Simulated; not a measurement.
**SiGeBH6SN: geometry optimisation**

Aim: relax SiGeBH6SN at this level.

The runs use an electronic-structure code; RKS PBE-D4/def2-SVP.

### 1 The starting structure

11 atoms, charge 0, spin multiplicity 1.

Atoms are counted from 1 here; the program's logs count them from 0.

Bond lengths: N1–Ge2 1.834 Å, N1–H6 1.023 Å, N1–H7 1.022 Å, Ge2–Si3 2.409 Å, Ge2–S5 2.358 Å, Ge2–H8 1.557 Å, Si3–B4 2.026 Å, Si3–H9 1.510 Å, Si3–H10 1.512 Å, B4–S5 1.788 Å, B4–H11 1.214 Å. Angles: Ge2–N1–H6 117.7°, Ge2–N1–H7 118.2°, H6–N1–H7 111.3°, N1–Ge2–Si3 124.6°, N1–Ge2–S5 111.6°, N1–Ge2–H8 105.1°, Si3–Ge2–S5 80.6°, Si3–Ge2–H8 123.5°, S5–Ge2–H8 106.5°, Ge2–Si3–B4 82.1°, Ge2–Si3–H9 119.3°, Ge2–Si3–H10 108.4°, B4–Si3–H9 124.2°, B4–Si3–H10 113.2°, H9–Si3–H10 107.3°, Si3–B4–S5 107.6°, Si3–B4–H11 132.1°, S5–B4–H11 120.2° and more.

Coordinates:

```xyz
11
BGeH6NSSi
N    -1.6688    1.6267   -0.2474
Ge   -0.9333    0.0193    0.2410
Si    1.4046   -0.3293    0.7060
B     1.2572   -1.5414   -0.9110
S    -0.3538   -1.2787   -1.6400
H    -2.5348    1.9140    0.2154
H    -1.0416    2.4217   -0.3874
H    -2.0769   -0.7453    0.9703
H     1.8242   -0.7932    2.0808
H     2.1454    0.9581    0.4207
H     2.0431   -2.3091   -1.4279
```

### 2 Relaxation

Input file input.yaml:

```yaml
crystal:
  periodic: [false, false, false]
  atoms:
    - { symbol: "N", position_ang: [-1.668765, 1.626702, -0.24736] }
    - { symbol: Ge, position_ang: [-0.933254, 0.019276, 0.241041] }
    - { symbol: Si, position_ang: [1.404583, -0.329251, 0.70602] }
    - { symbol: B, position_ang: [1.257153, -1.541438, -0.911002] }
    - { symbol: S, position_ang: [-0.353762, -1.278653, -1.639967] }
    - { symbol: H, position_ang: [-2.534802, 1.914041, 0.215357] }
    - { symbol: H, position_ang: [-1.041566, 2.421694, -0.3874] }
    - { symbol: H, position_ang: [-2.076937, -0.745317, 0.970268] }
    - { symbol: H, position_ang: [1.824162, -0.793234, 2.080756] }
    - { symbol: H, position_ang: [2.145408, 0.958133, 0.42074] }
    - { symbol: H, position_ang: [2.043082, -2.309053, -1.427852] }
basis:
  gaussian: { orbitals: def2-SVP }
hamiltonian:
  xc: pbe
  dispersion: d4
output:
  forces: true
relax:
  f_tol: 0.003
  max_steps: 120
```

Started as:

```sh
dft run input.yaml --threads 1 --pin off --max-ram 2560MiB --backend cpu --events-out ev --progress --plain --runs-dir out
```

Output:

```text
Warning: RAYON_NUM_THREADS=1 ignored (pool sized by the plan → 1); use --threads N
The last accepted step is kept in <dir> (removed where the run ends without a failure and the disk answers)
Engine: dft, aarch64-unknown-linux-gnu
Functional definition: PBE
  parameter kappa = 0.804
  parameter beta = 0.06672455060314922
  exchange = pbe_x(kappa = kappa, mu = beta*pi^2/3)
  correlation = pbe_c(beta = beta)
1426 factors; their error is unknown
mean field evaluation 1: about -77451.1568 eV, gradient 6.9e1 eV
mean field evaluation 2: about -77398.2884 eV, gradient 1.4e2 eV
mean field evaluation 4: about -77460.6741 eV, gradient 1.6e1 eV
mean field evaluation 8: about -77461.5061 eV, gradient 1.8e-1 eV
mean field evaluation 16: about -77461.4051 eV, gradient 1.6e-3 eV
mean field -77461.40509905 eV, -2846.6541321641 hartree, gradient 4.9e-5 eV, S^2 0.000000; 0 other end points of the search recorded, 0 dependent functions left out
the calculation of the forces begins
reference -77461.40513958 eV, -2846.6541336534 hartree; 40, 40 occupied and 86, 86 virtual orbitals, 1426 factors
relax step   1: F+E_penalty+E_count = -77461.72727171 eV  Δ(F+E_penalty+E_count) = +0.000e0 eV  max|allowed force component| = 2.804e-2 eV/Å  Δτ_max = 0.0000 Å  (30 SCF iters, accepted)
these checks for a lower state are left out or cut short: starts, cluster_reference, orbital_swaps, neighbouring_geometries, increment
1426 factors; their error is unknown
mean field -77461.40545239 eV, -2846.6541451488 hartree, gradient 2.4e-5 eV, S^2 0.000000; 0 other end points of the search recorded, 0 dependent functions left out
the calculation of the forces begins
reference -77461.40549292 eV, -2846.6541466382 hartree; 40, 40 occupied and 86, 86 virtual orbitals, 1426 factors
relax step   2: F+E_penalty+E_count = -77461.72743628 eV  Δ(F+E_penalty+E_count) = -1.646e-4 eV  max|allowed force component| = 1.483e-2 eV/Å  Δτ_max = 0.0137 Å  (31 SCF iters, accepted)
these checks for a lower state are left out or cut short: starts, cluster_reference, orbital_swaps, neighbouring_geometries, increment
1426 factors; their error is unknown
mean field evaluation 32: about -77461.4057 eV, gradient 6.8e-4 eV
mean field -77461.40566311 eV, -2846.6541528927 hartree, gradient 2.4e-5 eV, S^2 0.000000; 0 other end points of the search recorded, 0 dependent functions left out
the calculation of the forces begins
reference -77461.40570366 eV, -2846.6541543828 hartree; 40, 40 occupied and 86, 86 virtual orbitals, 1426 factors
relax step   3: F+E_penalty+E_count = -77461.72751768 eV  Δ(F+E_penalty+E_count) = -8.140e-5 eV  max|allowed force component| = 1.676e-2 eV/Å  Δτ_max = 0.0093 Å  (32 SCF iters, accepted)
[... from here on, the SCF cycles and remarks between the steps are left out ...]
relax step   4: F+E_penalty+E_count = -77461.72757138 eV  Δ(F+E_penalty+E_count) = -5.370e-5 eV  max|allowed force component| = 1.493e-2 eV/Å  Δτ_max = 0.0040 Å  (26 SCF iters, accepted)
relax step   5: F+E_penalty+E_count = -77461.72760083 eV  Δ(F+E_penalty+E_count) = -2.945e-5 eV  max|allowed force component| = 1.258e-2 eV/Å  Δτ_max = 0.0036 Å  (25 SCF iters, accepted)
relax step   6: F+E_penalty+E_count = -77461.72756595 eV  Δ(F+E_penalty+E_count) = +3.488e-5 eV  max|allowed force component| = 4.016e-2 eV/Å  Δτ_max = 0.0080 Å  (32 SCF iters, rejected (line search))
relax step   7: F+E_penalty+E_count = -77461.72764221 eV  Δ(F+E_penalty+E_count) = -4.138e-5 eV  max|allowed force component| = 6.657e-3 eV/Å  Δτ_max = 0.0039 Å  (24 SCF iters, accepted)
relax step   8: F+E_penalty+E_count = -77461.72768338 eV  Δ(F+E_penalty+E_count) = -4.118e-5 eV  max|allowed force component| = 1.430e-2 eV/Å  Δτ_max = 0.0099 Å  (32 SCF iters, accepted)
relax step   9: F+E_penalty+E_count = -77461.72771522 eV  Δ(F+E_penalty+E_count) = -3.183e-5 eV  max|allowed force component| = 2.353e-2 eV/Å  Δτ_max = 0.0126 Å  (31 SCF iters, accepted)
relax step  10: F+E_penalty+E_count = -77461.72776149 eV  Δ(F+E_penalty+E_count) = -4.627e-5 eV  max|allowed force component| = 4.457e-2 eV/Å  Δτ_max = 0.0174 Å  (30 SCF iters, accepted)
relax step  11: F+E_penalty+E_count = -77461.72733564 eV  Δ(F+E_penalty+E_count) = +4.258e-4 eV  max|allowed force component| = 2.940e-1 eV/Å  Δτ_max = 0.0569 Å  (29 SCF iters, rejected (line search))
relax step  12: F+E_penalty+E_count = -77461.72795126 eV  Δ(F+E_penalty+E_count) = -1.898e-4 eV  max|allowed force component| = 4.515e-2 eV/Å  Δτ_max = 0.0232 Å  (30 SCF iters, accepted)
relax step  13: F+E_penalty+E_count = -77461.72815611 eV  Δ(F+E_penalty+E_count) = -2.049e-4 eV  max|allowed force component| = 1.496e-1 eV/Å  Δτ_max = 0.0263 Å  (30 SCF iters, accepted)
relax step  14: F+E_penalty+E_count = -77461.72836258 eV  Δ(F+E_penalty+E_count) = -2.065e-4 eV  max|allowed force component| = 3.548e-1 eV/Å  Δτ_max = 0.0359 Å  (30 SCF iters, accepted)
relax step  15: F+E_penalty+E_count = -77461.74679927 eV  Δ(F+E_penalty+E_count) = -1.844e-2 eV  max|allowed force component| = 5.571e-1 eV/Å  Δτ_max = 0.2000 Å  (35 SCF iters, accepted)
relax step  16: F+E_penalty+E_count = -77461.74409847 eV  Δ(F+E_penalty+E_count) = +2.701e-3 eV  max|allowed force component| = 6.068e-1 eV/Å  Δτ_max = 0.1999 Å  (34 SCF iters, rejected (line search))
relax step  17: F+E_penalty+E_count = -77461.78006659 eV  Δ(F+E_penalty+E_count) = -3.327e-2 eV  max|allowed force component| = 3.090e-1 eV/Å  Δτ_max = 0.0999 Å  (30 SCF iters, accepted)
relax step  18: F+E_penalty+E_count = -77461.78597800 eV  Δ(F+E_penalty+E_count) = -5.911e-3 eV  max|allowed force component| = 1.392e-1 eV/Å  Δτ_max = 0.1000 Å  (29 SCF iters, accepted)
relax step  19: F+E_penalty+E_count = -77461.78949822 eV  Δ(F+E_penalty+E_count) = -3.520e-3 eV  max|allowed force component| = 7.831e-2 eV/Å  Δτ_max = 0.0354 Å  (30 SCF iters, accepted)
relax step  20: F+E_penalty+E_count = -77461.78640414 eV  Δ(F+E_penalty+E_count) = +3.094e-3 eV  max|allowed force component| = 1.202e-1 eV/Å  Δτ_max = 0.0668 Å  (29 SCF iters, rejected (line search))
relax step  21: F+E_penalty+E_count = -77461.79144435 eV  Δ(F+E_penalty+E_count) = -1.946e-3 eV  max|allowed force component| = 2.215e-2 eV/Å  Δτ_max = 0.0334 Å  (30 SCF iters, accepted)
relax step  22: F+E_penalty+E_count = -77461.79178959 eV  Δ(F+E_penalty+E_count) = -3.452e-4 eV  max|allowed force component| = 1.227e-2 eV/Å  Δτ_max = 0.0179 Å  (30 SCF iters, accepted)
relax step  23: F+E_penalty+E_count = -77461.79186507 eV  Δ(F+E_penalty+E_count) = -7.548e-5 eV  max|allowed force component| = 1.058e-2 eV/Å  Δτ_max = 0.0136 Å  (31 SCF iters, accepted)
relax step  24: F+E_penalty+E_count = -77461.79188009 eV  Δ(F+E_penalty+E_count) = -1.502e-5 eV  max|allowed force component| = 8.079e-3 eV/Å  Δτ_max = 0.0050 Å  (25 SCF iters, accepted)
these checks for a lower state are left out or cut short: starts, cluster_reference, orbital_swaps, neighbouring_geometries, increment
1426 factors; their error is unknown
mean field -77461.47034879 eV, -2846.6565300477 hartree, gradient 1.3e-5 eV, S^2 0.000000; 0 other end points of the search recorded, 0 dependent functions left out
the calculation of the forces begins
reference -77461.47038944 eV, -2846.6565315417 hartree; 40, 40 occupied and 86, 86 virtual orbitals, 1426 factors
relax step  25: F+E_penalty+E_count = -77461.79189941 eV  Δ(F+E_penalty+E_count) = -1.931e-5 eV  max|allowed force component| = 2.600e-3 eV/Å  Δτ_max = 0.0028 Å  (25 SCF iters, accepted)
1426 factors; their error is unknown
mean field evaluation 192: about -77461.4858 eV, gradient 5.3e0 eV
mean field -77461.47034879 eV, -2846.6565300477 hartree, gradient 1.3e-5 eV, S^2 0.000000; 1 other end points of the search recorded, 0 dependent functions left out
the calculation of the forces begins
reference -77461.47038944 eV, -2846.6565315417 hartree; 40, 40 occupied and 86, 86 virtual orbitals, 1426 factors
Total energy: -77461.79194006 eV, -2846.6683483088 hartree
Atom 0 at    -1.594610     1.723194     0.095670 Å, force     0.001065     0.000610    -0.000553 eV/Å
Atom 1 at    -0.930573     0.024675     0.338861 Å, force     0.000062    -0.002600     0.002247 eV/Å
Atom 2 at     1.414944    -0.324815     0.709848 Å, force    -0.002312    -0.001488    -0.000888 eV/Å
Atom 3 at     1.220948    -1.492905    -0.938948 Å, force    -0.001748     0.000570     0.000125 eV/Å
Atom 4 at    -0.422851    -1.255106    -1.598237 Å, force     0.001827     0.000117     0.001037 eV/Å
Atom 5 at    -2.565246     1.783935    -0.230387 Å, force    -0.000592     0.000171    -0.000146 eV/Å
Atom 6 at    -1.007818     2.350420    -0.464044 Å, force    -0.001034     0.000673    -0.000412 eV/Å
Atom 7 at    -2.060409    -0.743675     1.081921 Å, force     0.000880     0.000971    -0.000601 eV/Å
Atom 8 at     1.846211    -0.856777     2.054680 Å, force    -0.000249     0.000250    -0.001295 eV/Å
Atom 9 at     2.162259     0.967235     0.472808 Å, force     0.001428     0.000419     0.000376 eV/Å
Atom 10 at     2.002447    -2.233281    -1.501572 Å, force     0.000674     0.000307     0.000110 eV/Å
Dipole moment:    -0.192391     0.336007     0.066156 e Å
```

Run time: 2.6 min. Hardware: 1 thread of Arm Neoverse V2, shared host; peak memory 0.18 GiB.

Step by step: (the energy doesn't fall at every step)

```
step  energy from step 1 (eV)  largest force component (eV/Å)
   1                   0.0000                          0.0280
   2                  -0.0002                          0.0148
   3                  -0.0002                          0.0168
   4                  -0.0003                          0.0149
   5                  -0.0003                          0.0126
   6                  -0.0003                          0.0402
   7                  -0.0004                          0.0067
   8                  -0.0004                          0.0143
   9                  -0.0004                          0.0235
  10                  -0.0005                          0.0446
  11                  -0.0001                          0.2940
  12                  -0.0007                          0.0451
  13                  -0.0009                          0.1496
  14                  -0.0011                          0.3548
  15                  -0.0195                          0.5571
  16                  -0.0168                          0.6068
  17                  -0.0528                          0.3090
  18                  -0.0587                          0.1392
  19                  -0.0622                          0.0783
  20                  -0.0591                          0.1202
  21                  -0.0642                          0.0222
  22                  -0.0645                          0.0123
  23                  -0.0646                          0.0106
  24                  -0.0646                          0.0081
  25                  -0.0646                          0.0026
```

Bond lengths before and after, largest changes first:

```
   bond  before (Å)  after (Å)  change (Å)
 Ge2–S5       2.358      2.377      +0.019
Ge2–Si3       2.409      2.400      -0.009
 N1–Ge2       1.834      1.840      +0.006
 Si3–B4       2.026      2.030      +0.004
  N1–H7       1.022      1.025      +0.003
  N1–H6       1.023      1.026      +0.003
 Ge2–H8       1.557      1.555      -0.002
 Si3–H9       1.510      1.509      -0.001
```

### 3 Summary of results

| quantity | value |
| --- | --- |
| energy gained | 0.0646 eV |
| root mean square move | 0.195 Å |
| dipole moment | 1.89 D |

**Reading.** Bond lengths: N1–Ge2 1.840 Å, N1–H6 1.026 Å, N1–H7 1.025 Å, Ge2–Si3 2.400 Å, Ge2–S5 2.377 Å, Ge2–H8 1.555 Å, Si3–B4 2.030 Å, Si3–H9 1.509 Å, Si3–H10 1.511 Å, B4–S5 1.787 Å, B4–H11 1.215 Å. Angles: Ge2–N1–H6 116.0°, Ge2–N1–H7 115.5°, H6–N1–H7 109.4°, N1–Ge2–Si3 120.5°, N1–Ge2–S5 117.8°, N1–Ge2–H8 104.9°, Si3–Ge2–S5 80.7°, Si3–Ge2–H8 124.3°, S5–Ge2–H8 106.2°, Ge2–Si3–B4 82.2°, Ge2–Si3–H9 117.9°, Ge2–Si3–H10 109.5°, B4–Si3–H9 123.2°, B4–Si3–H10 114.3°, H9–Si3–H10 107.4°, Si3–B4–S5 108.1°, Si3–B4–H11 131.7°, S5–B4–H11 120.1° and more. No frequencies were computed here.
